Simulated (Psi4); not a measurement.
**TPSSh/def2-SVP (core potential) run of C2HClFIn (SMILES C#[C][In]([F])[Cl])**

Aim: the energy change on altering one bond length of C2HClFIn at TPSSh/def2-SVP (core potential), from 2 runs. Input form: a Python script.

The results are computed with Psi4 1.11.

1 further run of the same task is left out (set aside as unsound or not needed). Runs told in other sessions of the task aren't counted.

**1. The system as given**

C2HClFIn: 6 atoms, total charge 0, spin state singlet. SMILES: `C#[C][In]([F])[Cl]`. The coordinates come from a PBE0-D4/def2-TZVP relaxation.

Bond lengths: C1–C2 1.206 Å, C2–In3 2.048 Å, In3–F4 1.933 Å, In3–Cl5 2.293 Å, C1–H6 1.067 Å. Angles: C1–C2–In3 179.4°, C2–In3–F4 120.7°, C2–In3–Cl5 127.6°, F4–In3–Cl5 111.7°, C2–C1–H6 179.8°.

**2. Energy and forces at TPSSh/def2-SVP (core potential)**

Input file run.py:

```python
import psi4

psi4.set_memory('2200 MB')
psi4.set_num_threads(1)
psi4.core.set_output_file('run.log', False)

geom = psi4.geometry("""
0 1
C      2.05658894     0.64307380     3.21404619
C      0.82940080     0.22695611     1.33924890
In    -1.23928239    -0.44540845    -1.86081331
F     -3.35161825    -3.41397922    -2.12348525
Cl    -1.43468007     1.98326757    -5.44411199
H      3.13977996     1.00609019     4.87530443
units au
symmetry c1
no_reorient
no_com
""")

psi4.set_options({
    'basis': 'def2-SVP',
    'puream': True,
    'e_convergence': 1e-09,
    'd_convergence': 1e-08,
    'scf_type': 'pk',
    'dft_radial_points': 99,
    'dft_spherical_points': 590,
})

result, w = psi4.gradient("tpssh", molecule=geom, return_wfn=True)
psi4.oeprop(w, "QUADRUPOLE", "MULLIKEN_CHARGES", "MAYER_INDICES", title="TPSSH")
print('gradient / Eh bohr^-1')
print(result.np.round(6))
print(f'energy = {w.energy():.10f} Eh')
```

Run with:

```bash
python run.py
```

run.log:

```text
[...]
    !!!  WARNING: ECP capability is in beta. Please check occupations closely.  !!!
[...]
  Running in c1 symmetry.
[...]
  Nuclear repulsion =  274.588230522929678
[...]
  Multiplicity = 1
[...]
  Nalpha       = 30
  Nbeta        = 30
[...]
    Number of basis functions: 91
[...]
   @RKS iter   1:  -826.32813006617346   -1.17455e+00   8.66288e-03 ADIIS/DIIS
[...]
   @RKS iter  12:  -826.65133800950764   -8.75389e-12   3.87318e-09 DIIS
[...]
    Orbital Energies [Eh]
    ---------------------
    Doubly Occupied:
       1A   -101.350431     2A    -24.553303     3A    -10.157218
       4A    -10.145742     5A     -9.376207     6A     -7.129430
       7A     -7.123076     8A     -7.122276     9A     -4.654787
      10A     -3.076794    11A     -3.068185    12A     -3.065877
      13A     -1.064530    14A     -0.819630    15A     -0.791940
      16A     -0.783717    17A     -0.781718    18A     -0.775247
      19A     -0.747228    20A     -0.734501    21A     -0.545439
      22A     -0.458197    23A     -0.381806    24A     -0.362350
      25A     -0.345217    26A     -0.330027    27A     -0.315351
      28A     -0.307641    29A     -0.301590    30A     -0.298777
[...]
  @RKS Final Energy:  -826.65133800950764
   => Energetics <=
    Nuclear Repulsion Energy =            274.5882305229296776
    One-Electron Energy =               -1759.4859958434919918
    Two-Electron Energy =                 718.4514045716889541
    DFT Exchange-Correlation Energy =     -60.2049772606343225
    Empirical Dispersion Energy =           0.0000000000000000
    VV10 Nonlocal Energy =                  0.0000000000000000
    Total Energy =                       -826.6513380095076400
[...]
  -Total Gradient:
     Atom            X                  Y                   Z
    ------   -----------------  -----------------  -----------------
       1       -0.012621992947    -0.004234665147    -0.019365020266
       2        0.012017213327     0.003531029474     0.019089397356
       3       -0.002195527682     0.000452184768    -0.004936741876
       4        0.006185238602     0.008630935654     0.000851921637
       5        0.000255617989    -0.007237788091     0.010035225763
       6       -0.003695118535    -0.001204230375    -0.005700198556
[...]
 Multipole Moments:
 ------------------------------------------------------------------------------------
     Multipole            Electronic (a.u.)      Nuclear  (a.u.)        Total (a.u.)
 ------------------------------------------------------------------------------------
 L = 1.  Multiply by 2.5417464519 to convert [e a0] to [Debye]
 Dipole X            :         60.8524805          -60.1233372            0.7291432
 Dipole Y            :          0.5558161           -0.1375721            0.4182440
 Dipole Z            :        119.4322478         -118.5432756            0.8889722
 Magnitude           :                                                    1.2234580
 L = 2.  Multiply by 1.3450342976 to convert [e a0^2] to [Debye ang]
 Quadrupole XX       :       -246.0294172          207.7065598          -38.3228574
 Quadrupole XY       :        -81.7223258           78.4254517           -3.2968741
[...]
  Mulliken Charges: (a.u.)
   Center  Symbol    Alpha    Beta     Spin     Total
       1     C     3.12785  3.12785  0.00000 -0.25570
       2     C     2.92860  2.92860  0.00000  0.14281
       3    IN    10.13361 10.13361  0.00000  0.73278
       4     F     4.70793  4.70793  0.00000 -0.41587
       5    CL     8.62515  8.62515  0.00000 -0.25030
       6     H     0.47686  0.47686  0.00000  0.04628
   Total alpha = 30.00000, Total beta = 30.00000, Total charge = -0.00000
  Mayer Bond Indices:
[...]
```

The script printed:

```text
gradient / Eh bohr^-1
[[-0.012622 -0.004235 -0.019365]
 [ 0.012017  0.003531  0.019089]
 [-0.002196  0.000452 -0.004937]
 [ 0.006185  0.008631  0.000852]
 [ 0.000256 -0.007238  0.010035]
 [-0.003695 -0.001204 -0.0057  ]]
energy = -826.6513380095 Eh
```

Run time: 29 s. Hardware: 1 thread of AMD EPYC 9R45 (Zen 5), shared host; peak memory 1.1 GiB.

**3. The distorted shape: a single-point energy at TPSSh/def2-SVP (core potential)**

Input file calc.py:

```python
import psi4

psi4.set_memory(2200000000)
psi4.set_num_threads(1)
psi4.set_output_file('c2hclfin.out', False)

m = psi4.geometry("""
C      2.11520447    -0.08548176     4.28896588
C      0.88801632    -0.50159945     2.41416859
In    -1.18066687    -1.17396401    -0.78589363
F     -3.29300273    -4.14253478    -1.04856556
Cl    -1.43468007     1.98326757    -5.44411199
H      3.19839548     0.27753463     5.95022411
units au
symmetry c1
no_reorient
no_com
""")

options = {'puream': True, 'e_convergence': 1e-09, 'd_convergence': 1e-08, 'scf_type': 'pk', 'dft_radial_points': 99, 'dft_spherical_points': 590}
psi4.set_options(options)

result = psi4.energy("tpssh/def2-SVP")
print(f'tpssh/def2-SVP energy: {result:.10f} Eh')
```

Run with:

```bash
python calc.py
```

c2hclfin.out:

```text
[...]
    !!!  WARNING: ECP capability is in beta. Please check occupations closely.  !!!
[...]
  Running in c1 symmetry.
[...]
  Nuclear repulsion =  248.938446926770325
[...]
  Multiplicity = 1
[...]
  Nalpha       = 30
  Nbeta        = 30
[...]
    Number of basis functions: 91
[...]
   @RKS iter   1:  -826.29016717164370   -1.24930e+00   8.45558e-03 DIIS/ADIIS
[...]
   @RKS iter  13:  -826.60155823995080   -3.29692e-12   2.40472e-09 DIIS
[...]
    Orbital Energies [Eh]
    ---------------------
    Doubly Occupied:
       1A   -101.310697     2A    -24.579160     3A    -10.175708
       4A    -10.164468     5A     -9.332136     6A     -7.087234
       7A     -7.078457     8A     -7.078193     9A     -4.678887
      10A     -3.100393    11A     -3.091582    12A     -3.090110
      13A     -1.088131    14A     -0.815062    15A     -0.805049
      16A     -0.804619    17A     -0.802482    18A     -0.794469
      19A     -0.751921    20A     -0.717842    21A     -0.560905
      22A     -0.470953    23A     -0.394789    24A     -0.365870
      25A     -0.362668    26A     -0.319589    27A     -0.319034
      28A     -0.297582    29A     -0.259600    30A     -0.258226
[...]
  @RKS Final Energy:  -826.60155823995080
   => Energetics <=
    Nuclear Repulsion Energy =            248.9384469267703253
    One-Electron Energy =               -1708.1623918400116509
    Two-Electron Energy =                 692.7475250761655161
    DFT Exchange-Correlation Energy =     -60.1251384028750593
    Empirical Dispersion Energy =           0.0000000000000000
    VV10 Nonlocal Energy =                  0.0000000000000000
    Total Energy =                       -826.6015582399508048
[...]
 Multipole Moments:
 ------------------------------------------------------------------------------------
     Multipole            Electronic (a.u.)      Nuclear  (a.u.)        Total (a.u.)
 ------------------------------------------------------------------------------------
 L = 1.  Multiply by 2.5417464519 to convert [e a0] to [Debye]
 Dipole X            :         58.4296004          -57.6028698            0.8267306
 Dipole Y            :         31.3485191          -31.4654612           -0.1169421
 Dipole Z            :         74.1080044          -72.3217292            1.7862752
 Magnitude           :                                                    1.9717855
[...]
```

On the terminal:

```text
tpssh/def2-SVP energy: -826.6015582400 Eh
```

Wall time 24 s (1 thread of AMD EPYC 9R45 (Zen 5), shared host); peak memory 1.1 GiB.

**4. Outcome**

Level: TPSSh/def2-SVP (core potential).

| quantity | value |
| --- | --- |
| first shape: total energy | -826.65134 Eh |
| first shape: dipole moment | 3.11 D |
| first shape: HOMO energy | -8.13 eV |
| first shape: LUMO energy | -2.17 eV |
| first shape: HOMO–LUMO gap | 5.96 eV |
| first shape: largest force on an atom | 1.208 eV/Å |
| distorted shape: total energy | -826.60156 Eh |
| distorted shape: dipole moment | 5.01 D |
| distorted shape: HOMO energy | -7.03 eV |
| distorted shape: LUMO energy | -4.08 eV |
| distorted shape: HOMO–LUMO gap | 2.95 eV |
| energy change with the In3–Cl5 bond stretched from 2.293 to 2.981 Å | 1.355 eV |

In words: With the In3–Cl5 bond stretched from 2.293 to 2.981 Å the energy rises by 1.35 eV (31 kcal/mol). The first shape isn't relaxed at this level, so the change isn't measured from a minimum. The largest force (first shape) is 1.21 eV/Å: the shape isn't a stationary point for this species at this level.
